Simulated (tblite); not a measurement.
# IPEA1-xTB run of C2H7NOSi (SMILES C[SiH]1OC1N)

Aim: the solvation energy at fixed shape (ALPB, acetonitrile) of C2H7NOSi at IPEA1-xTB, from 2 runs. 

The results are computed with tblite 0.8.0.

7 further runs of the same task are left out: 1 that didn't finish, 6 set aside as unsound or not needed.

**1. The structure to begin with**

C2H7NOSi: 12 atoms, total charge 0, spin state singlet. SMILES: `C[SiH]1OC1N`. The coordinates come from a PBE0-D4/def2-TZVP relaxation. This is one conformer, not always the lowest.

Bond lengths: C1–Si2 1.852 Å, Si2–O3 1.654 Å, Si2–C4 1.812 Å, C4–N5 1.400 Å, C1–H6 1.093 Å, C1–H7 1.094 Å, C1–H8 1.091 Å, Si2–H9 1.486 Å, C4–H10 1.089 Å, N5–H11 1.013 Å, N5–H12 1.010 Å. Some angles: C1–Si2–O3 119.4°, C1–Si2–C4 125.5°, O3–Si2–C4 51.9°, Si2–C4–N5 126.6°, C1–Si2–H9 112.2°, O3–Si2–H9 115.9°, C4–Si2–H9 118.6°, Si2–C1–H6 110.6°, Si2–C1–H7 110.3°, Si2–C1–H8 110.8°. A long bond or contact: O3–C4 1.522 Å.

**2. A calculation of the kind “dissociation” at IPEA1-xTB**

Contents of molecule.sdf:

```

     RDKit          3D

 12 12  0  0  0  0  0  0  0  0999 V2000
   -1.3668    0.9356    1.3855 C   0  0  0  0  0  0  0  0  0  0  0  0
    0.1734    0.4173    0.4976 Si  0  0  1  0  0  4  0  0  0  0  0  0
    0.6154   -1.1762    0.5038 O   0  0  0  0  0  0  0  0  0  0  0  0
    0.2452   -0.7296   -0.9036 C   0  0  2  0  0  0  0  0  0  0  0  0
    1.2441   -0.7900   -1.8824 N   0  0  0  0  0  0  0  0  0  0  0  0
   -1.6751    1.9358    1.0699 H   0  0  0  0  0  0  0  0  0  0  0  0
   -1.1900    0.9661    2.4643 H   0  0  0  0  0  0  0  0  0  0  0  0
   -2.1817    0.2369    1.1892 H   0  0  0  0  0  0  0  0  0  0  0  0
    1.2769    1.3975    0.6705 H   0  0  0  0  0  0  0  0  0  0  0  0
   -0.6519   -1.2669   -1.2066 H   0  0  0  0  0  0  0  0  0  0  0  0
    1.5251   -1.7396   -2.0947 H   0  0  0  0  0  0  0  0  0  0  0  0
    2.0626   -0.2421   -1.6596 H   0  0  0  0  0  0  0  0  0  0  0  0
  2  1  1  0
  3  2  1  0
  4  3  1  0
  4  2  1  0
  5  4  1  0
  6  1  1  0
  7  1  1  0
  8  1  1  0
  2  9  1  6
  4 10  1  6
 11  5  1  0
 12  5  1  0
M  END
$$$$
```

Contents of script.py:

```python
import json
import numpy as np
from tblite.interface import Calculator
from rdkit import Chem

mol = Chem.MolFromMolFile("molecule.sdf", removeHs=False, sanitize=False)
symbols = [a.GetSymbol() for a in mol.GetAtoms()]
numbers = np.array([a.GetAtomicNum() for a in mol.GetAtoms()])
positions = mol.GetConformer().GetPositions() / 0.52917721

def run(atoms, charge, uhf):
    xtb = Calculator("IPEA1-xTB", numbers[atoms], positions[atoms], charge=charge, uhf=uhf)
    xtb.set("verbosity", 0)
    xtb.add("spin-polarization", 1.0)
    return xtb.singlepoint()

sp = run(list(range(len(numbers))), 0, 0)
a, b = [0, 1, 2, 3, 5, 6, 7, 8, 9], [4, 10, 11]  # atoms on either side of the bond
channels = [[0, 1, 0, 1], [1, 0, -1, 0], [-1, 0, 1, 0]]  # charge and unpaired electrons of a, then of b
print(f"whole molecule: E = {sp.get('energy'):.8f} Eh")
print("fragment a:", " ".join(symbols[i] for i in a), "  fragment b:", " ".join(symbols[i] for i in b))
de = []
for qa, na, qb, nb in channels:
    ea, eb = run(a, qa, na).get("energy"), run(b, qb, nb).get("energy")
    de.append(float(ea + eb - sp.get("energy")))
    print(f"a({qa:+d}, {na}) + b({qb:+d}, {nb}): E(a) = {ea:.6f}, E(b) = {eb:.6f} Eh, snapping energy {de[-1] * 2625.4996:.3f} kJ/mol")
out = {k: np.asarray(sp.get(k)).tolist() for k in ("energy", "gradient", "charges", "dipole", "orbital-energies", "orbital-occupations")}
out.update(symbols=symbols, positions=(positions * 0.529177210903).tolist(), snap=de)
json.dump(out, open("results.json", "w"))
```

Started as:

```sh
$ python script.py
```

Standard output:

```text
whole molecule: E = -19.22003726 Eh
fragment a: C Si O C H H H H H   fragment b: N H H
a(+0, 1) + b(+0, 1): E(a) = -14.168647, E(b) = -4.784793 Eh, snapping energy 699.950 kJ/mol
a(+1, 0) + b(-1, 0): E(a) = -13.693299, E(b) = -4.972741 Eh, snapping energy 1454.520 kJ/mol
a(-1, 0) + b(+1, 0): E(a) = -14.408944, E(b) = -4.144791 Eh, snapping energy 1749.378 kJ/mol
```

Wall time 0.56 s (1 thread of Intel Xeon at 2.50GHz (Skylake/Cascade Lake), shared host); peak memory 0.069 GiB.

**3. A calculation of the kind “dissociation” at IPEA1-xTB (ALPB acetonitrile)**

Contents of calc.py:

```python
import json
import numpy as np
from tblite.interface import Calculator
from tblite.interface import symbols_to_numbers

geometry = """
C     -1.366800     0.935600     1.385500
Si     0.173400     0.417300     0.497600
O      0.615400    -1.176200     0.503800
C      0.245200    -0.729600    -0.903600
N      1.244100    -0.790000    -1.882400
H     -1.675100     1.935800     1.069900
H     -1.190000     0.966100     2.464300
H     -2.181700     0.236900     1.189200
H      1.276900     1.397500     0.670500
H     -0.651900    -1.266900    -1.206600
H      1.525100    -1.739600    -2.094700
H      2.062600    -0.242100    -1.659600
"""
lines = [l.split() for l in geometry.strip().splitlines()]
symbols = [l[0] for l in lines]
numbers = np.array(symbols_to_numbers(symbols))
positions = np.array([l[1:4] for l in lines], float) / 0.529177210903

def run(atoms, charge, uhf):
    xtb = Calculator("IPEA1-xTB", numbers[atoms], positions[atoms], charge=charge, uhf=uhf)
    xtb.set("verbosity", 0)
    xtb.add("spin-polarization", 1.0)
    xtb.add("alpb-solvation", "acetonitrile")
    return xtb.singlepoint()

sp = run(list(range(len(numbers))), 0, 0)
a, b = [0, 1, 2, 3, 4, 5, 6, 7, 8, 10, 11], [9]  # atoms on either side of the bond
channels = [[0, 1, 0, 1], [1, 0, -1, 0]]  # charge and unpaired electrons of a, then of b
print(f"whole molecule: E = {sp.get('energy'):.8f} Eh")
print("fragment a:", " ".join(symbols[i] for i in a), "  fragment b:", " ".join(symbols[i] for i in b))
de = []
for qa, na, qb, nb in channels:
    ea, eb = run(a, qa, na).get("energy"), run(b, qb, nb).get("energy")
    de.append(float(ea + eb - sp.get("energy")))
    print(f"a({qa:+d}, {na}) + b({qb:+d}, {nb}): E(a) = {ea:.6f}, E(b) = {eb:.6f} Eh, snapping energy {de[-1] * 27.211386:.3f} eV")
out = {k: np.asarray(sp.get(k)).tolist() for k in ("energy", "gradient", "charges", "dipole", "orbital-energies", "orbital-occupations")}
out.update(symbols=symbols, positions=(positions * 0.529177210903).tolist(), snap=de)
json.dump(out, open("results.json", "w"))
```

Started as:

```sh
$ python calc.py
```

Standard output:

```text
whole molecule: E = -19.22966572 Eh
fragment a: C Si O C N H H H H H H   fragment b: H
a(+0, 1) + b(+0, 1): E(a) = -18.568821, E(b) = -0.418785 Eh, snapping energy 6.587 eV
a(+1, 0) + b(-1, 0): E(a) = -18.187726, E(b) = -0.773586 Eh, snapping energy 7.302 eV
```

Run time: 0.55 s. Hardware: 1 thread of Intel Xeon at 2.50GHz (Skylake/Cascade Lake), shared host; peak memory 0.069 GiB.

**4. What came out**

Level: IPEA1-xTB.

```
                                        quantity         value
                         gas phase: total energy  -19.22004 Eh
                        gas phase: dipole moment        1.31 D
                          gas phase: HOMO energy     -10.70 eV
                          gas phase: LUMO energy      -5.97 eV
                        gas phase: HOMO–LUMO gap       4.73 eV
             gas phase: largest force on an atom    2.235 eV/Å
                ALPB, acetonitrile: total energy  -19.22967 Eh
               ALPB, acetonitrile: dipole moment        1.36 D
                 ALPB, acetonitrile: HOMO energy     -10.67 eV
                 ALPB, acetonitrile: LUMO energy      -5.87 eV
               ALPB, acetonitrile: HOMO–LUMO gap       4.79 eV
    ALPB, acetonitrile: largest force on an atom    2.215 eV/Å
energy change from gas to solvent at fixed shape     -0.262 eV
```

In words: The solvent model (ALPB, acetonitrile) lowers the energy by 0.26 eV (−6.0 kcal/mol) at the same shape. The largest force (ALPB, acetonitrile) is 2.21 eV/Å: the shape isn't a stationary point for this species at this level. The largest force (gas phase) is 2.24 eV/Å: the shape isn't a stationary point for this species at this level. Mulliken charges (gas phase) run from -0.33 on N5 to +0.21 on Si2. Mulliken charges (ALPB, acetonitrile) run from -0.33 on N5 to +0.20 on Si2.
